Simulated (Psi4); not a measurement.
# CBr2ClF (dibromochlorofluoromethane) at wB97X/cc-pVDZ

Aim: the energy change on altering one bond length of CBr2ClF (dibromochlorofluoromethane) at wB97X/cc-pVDZ, from 2 runs. 

The calculation is run with Psi4 1.11.

3 further runs of the same task are left out: 1 that didn't finish, 2 set aside as unsound or not needed.

### Step 1. The molecule

The species is CBr2ClF (5 atoms), meant as a singlet with charge 0. As SMILES, `FC(Cl)(Br)Br`. The shape is that of a PBE0-D4/def2-TZVP optimisation.

Bond lengths: F1–C2 1.331 Å, C2–Cl3 1.752 Å, C2–Br4 1.936 Å, C2–Br5 1.936 Å. Angles: F1–C2–Cl3 108.8°, F1–C2–Br4 108.2°, F1–C2–Br5 108.2°, Cl3–C2–Br4 110.5°, Cl3–C2–Br5 110.5°, Br4–C2–Br5 110.3°.

### Step 2. A single-point energy at wB97X/cc-pVDZ

Input file input.in:

```
memory 1600 mb

molecule m {
  0 1
  F      1.219400    -0.708600     0.266600
  C      0.074700    -0.067500     0.041700
  Cl    -0.943400    -0.212100     1.460600
  Br    -0.781900    -0.877000    -1.494500
  Br     0.481200     1.791500    -0.315900
  symmetry c1
  no_reorient
  no_com
}

set puream true
set e_convergence 1e-09
set d_convergence 1e-08
set scf_type pk
set dft_radial_points 99
set dft_spherical_points 590

e_tot, wfn = energy('wb97x/cc-pVDZ', return_wfn=True)
oeprop(wfn, 'MAYER_INDICES', 'WIBERG_LOWDIN_INDICES', 'MULLIKEN_CHARGES')
```

Launch:

```bash
$ psi4 -n 1 input.in input.out
```

input.out, cut to the lines that bear on the results:

```text
[...]
  Running in c1 symmetry.
[...]
  Nuclear repulsion =  735.525503054005867
[...]
  Multiplicity = 1
[...]
  Nalpha       = 51
  Nbeta        = 51
[...]
    Number of basis functions: 100
[...]
   @RKS iter   1: -5746.07579045108560   -2.51637e+00   9.29296e-03 ADIIS/DIIS
[...]
   @RKS iter  12: -5746.41017365600146   -1.81899e-11   9.44651e-09 DIIS
[...]
    Orbital Energies [Eh]
    ---------------------
    Doubly Occupied:
       1A   -482.687659     2A   -482.687648     3A   -101.546164
       4A    -62.568772     5A    -62.568761     6A    -56.386886
       7A    -56.386875     8A    -56.382793     9A    -56.382782
      10A    -56.382739    11A    -56.382727    12A    -24.817495
      13A    -10.522726    14A     -9.585105    15A     -8.833840
      16A     -8.833792    17A     -7.347760    18A     -7.335947
      19A     -7.335809    20A     -6.668929    21A     -6.668918
      22A     -6.653523    23A     -6.653511    24A     -6.653361
      25A     -6.653349    26A     -2.788856    27A     -2.788844
      28A     -2.784740    29A     -2.784729    30A     -2.784622
      31A     -2.784608    32A     -2.772475    33A     -2.772474
      34A     -2.772463    35A     -2.772462    36A     -1.416622
[...]
  @RKS Final Energy: -5746.41017365600146
   => Energetics <=
    Nuclear Repulsion Energy =            735.5255030540058669
    One-Electron Energy =               -9455.8338832163572079
    Two-Electron Energy =                3151.6981845504315061
    DFT Exchange-Correlation Energy =    -177.7999780440820530
    Empirical Dispersion Energy =           0.0000000000000000
    VV10 Nonlocal Energy =                  0.0000000000000000
    Total Energy =                      -5746.4101736560014615
[...]
 Multipole Moments:
 ------------------------------------------------------------------------------------
     Multipole            Electronic (a.u.)      Nuclear  (a.u.)        Total (a.u.)
 ------------------------------------------------------------------------------------
 L = 1.  Multiply by 2.5417464519 to convert [e a0] to [Debye]
 Dipole X            :         28.4968034          -28.6095087           -0.1127053
 Dipole Y            :        -40.7695882           40.8547450            0.0851568
 Dipole Z            :         67.7390007          -67.8113102           -0.0723095
 Magnitude           :                                                    0.1586910
[...]
  Mulliken Charges: (a.u.)
   Center  Symbol    Alpha    Beta     Spin     Total
       1     F     4.55227  4.55227  0.00000 -0.10454
       2     C     3.01902  3.01902  0.00000 -0.03805
       3    CL     8.48485  8.48485  0.00000  0.03030
       4    BR    17.47192 17.47192  0.00000  0.05616
       5    BR    17.47194 17.47194  0.00000  0.05613
   Total alpha = 51.00000, Total beta = 51.00000, Total charge =  0.00000
  Mayer Bond Indices:
[...]
```

Run time: 3.3 min. Hardware: 1 thread of Intel Xeon Platinum 8488C (Sapphire Rapids), shared host; peak memory 1.1 GiB.

### Step 3. The distorted shape

Input file job.py:

```python
import psi4

psi4.set_memory('1600 MB')
psi4.set_num_threads(1)
psi4.core.set_output_file('run.log', False)

mol = psi4.geometry("""
F      2.247323     0.262803     2.110045
C      1.102623     0.903903     1.885145
Cl     0.084523     0.759303     3.304045
Br    -0.781900    -0.877000    -1.494500
Br     1.509123     2.762903     1.527545
symmetry c1
""")

psi4.set_options({
    'puream': True,
    'e_convergence': 1e-09,
    'd_convergence': 1e-08,
    'scf_type': 'pk',
    'dft_radial_points': 99,
    'dft_spherical_points': 590,
})

e, wfn = psi4.energy("wb97x/cc-pVDZ", molecule=mol, return_wfn=True)
psi4.oeprop(wfn, "WIBERG_LOWDIN_INDICES", "DIPOLE", "MULLIKEN_CHARGES", title="WB97X")
print(f'total energy {e:.8f} hartree = {e * 27.211386:.5f} eV')
for k, v in sorted(psi4.core.scalar_variables().items()):
    print(f'{k:45s} {v:18.10f}')
```

Launch:

```bash
$ python job.py
```

run.log, cut to the lines that bear on the results:

```text
[...]
  Running in c1 symmetry.
[...]
  Nuclear repulsion =  553.042115366228131
[...]
  Multiplicity = 1
[...]
  Nalpha       = 51
  Nbeta        = 51
[...]
    Number of basis functions: 100
[...]
   @RKS iter   1: -5745.68385654219401   -2.69504e+00   1.01261e-02 DIIS/ADIIS
[...]
   @RKS iter  21: -5746.23638452175601   -7.27596e-12   4.78940e-09 DIIS
[...]
  @RKS Final Energy: -5746.23638452175601
   => Energetics <=
    Nuclear Repulsion Energy =            553.0421153662281313
    One-Electron Energy =               -9090.3585921691192198
    Two-Electron Energy =                2968.7220865077902090
    DFT Exchange-Correlation Energy =    -177.6419942266545036
    Empirical Dispersion Energy =           0.0000000000000000
    VV10 Nonlocal Energy =                  0.0000000000000000
    Total Energy =                      -5746.2363845217550988
[...]
 Multipole Moments:
 ------------------------------------------------------------------------------------
     Multipole            Electronic (a.u.)      Nuclear  (a.u.)        Total (a.u.)
 ------------------------------------------------------------------------------------
 L = 1.  Multiply by 2.5417464519 to convert [e a0] to [Debye]
 Dipole X            :         -0.4178113            1.3961165            0.9783053
 Dipole Y            :          2.2441249           -0.8467455            1.3973794
 Dipole Z            :         -7.7853127            9.8275425            2.0422298
 Magnitude           :                                                    2.6609120
[...]
  Mulliken Charges: (a.u.)
   Center  Symbol    Alpha    Beta     Spin     Total
       1     F     4.52861  4.52861  0.00000 -0.05722
       2     C     2.94892  2.94892  0.00000  0.10215
       3    CL     8.44654  8.44654  0.00000  0.10692
       4    BR    17.65167 17.65167  0.00000 -0.30335
       5    BR    17.42425 17.42425  0.00000  0.15150
   Total alpha = 51.00000, Total beta = 51.00000, Total charge =  0.00000
  Wiberg Bond Indices using Orthogonal Lowdin Orbitals:
[...]
```

The script printed:

```text
total energy -5746.23638452 hartree = -156363.05631 eV
CURRENT ENERGY                                  -5746.2363845218
CURRENT REFERENCE ENERGY                        -5746.2363845218
DD SOLVATION ENERGY                                 0.0000000000
DFT FUNCTIONAL TOTAL ENERGY                     -5746.2363845218
DFT TOTAL ENERGY                                -5746.2363845218
DFT VV10 ENERGY                                     0.0000000000
DFT XC ENERGY                                    -177.6419942267
GRID ELECTRONS ALPHA                               50.9999999349
GRID ELECTRONS BETA                                50.9999999349
GRID ELECTRONS TOTAL                              101.9999998698
NUCLEAR REPULSION ENERGY                          553.0421153662
ONE-ELECTRON ENERGY                             -9090.3585921691
PCM POLARIZATION ENERGY                             0.0000000000
PE ENERGY                                           0.0000000000
SCF ITERATION ENERGY                            -5746.2363845218
SCF ITERATIONS                                     21.0000000000
SCF TOTAL ENERGY                                -5746.2363845218
TWO-ELECTRON ENERGY                              2968.7220865078
XC GRID RADIAL POINTS                              99.0000000000
XC GRID SPHERICAL POINTS                          590.0000000000
XC GRID TOTAL POINTS                           265827.0000000000
```

Wall time 2 min (1 thread of Intel Xeon Platinum 8488C (Sapphire Rapids), shared host); peak memory 0.99 GiB.

### Step 4. Outcome

Level: wB97X/cc-pVDZ.

```
                                                          quantity           value
                                         first shape: total energy  -5746.41017 Eh
                                        first shape: dipole moment          0.40 D
                                          first shape: HOMO energy       -10.71 eV
                                          first shape: LUMO energy         0.43 eV
                                        first shape: HOMO–LUMO gap        11.13 eV
                                     distorted shape: total energy  -5746.23638 Eh
                                    distorted shape: dipole moment          6.76 D
                                      distorted shape: HOMO energy        -8.67 eV
                                      distorted shape: LUMO energy        -4.86 eV
                                    distorted shape: HOMO–LUMO gap         3.81 eV
energy change with the C2–Br4 bond stretched from 1.936 to 4.260 Å        4.729 eV
```

One bond (distorted shape) is far stretched, which a spin-restricted single reference describes badly; a broken-symmetry solution may lie lower. With the C2–Br4 bond stretched from 1.936 to 4.260 Å the energy rises by 4.73 eV (456 kJ/mol). The first shape isn't relaxed at this level, so the change isn't measured from a minimum. A restricted reference can't describe the breaking bond well at this length. Mulliken charges (first shape) run from -0.10 on F1 to +0.06 on Br4; they depend strongly on the basis.
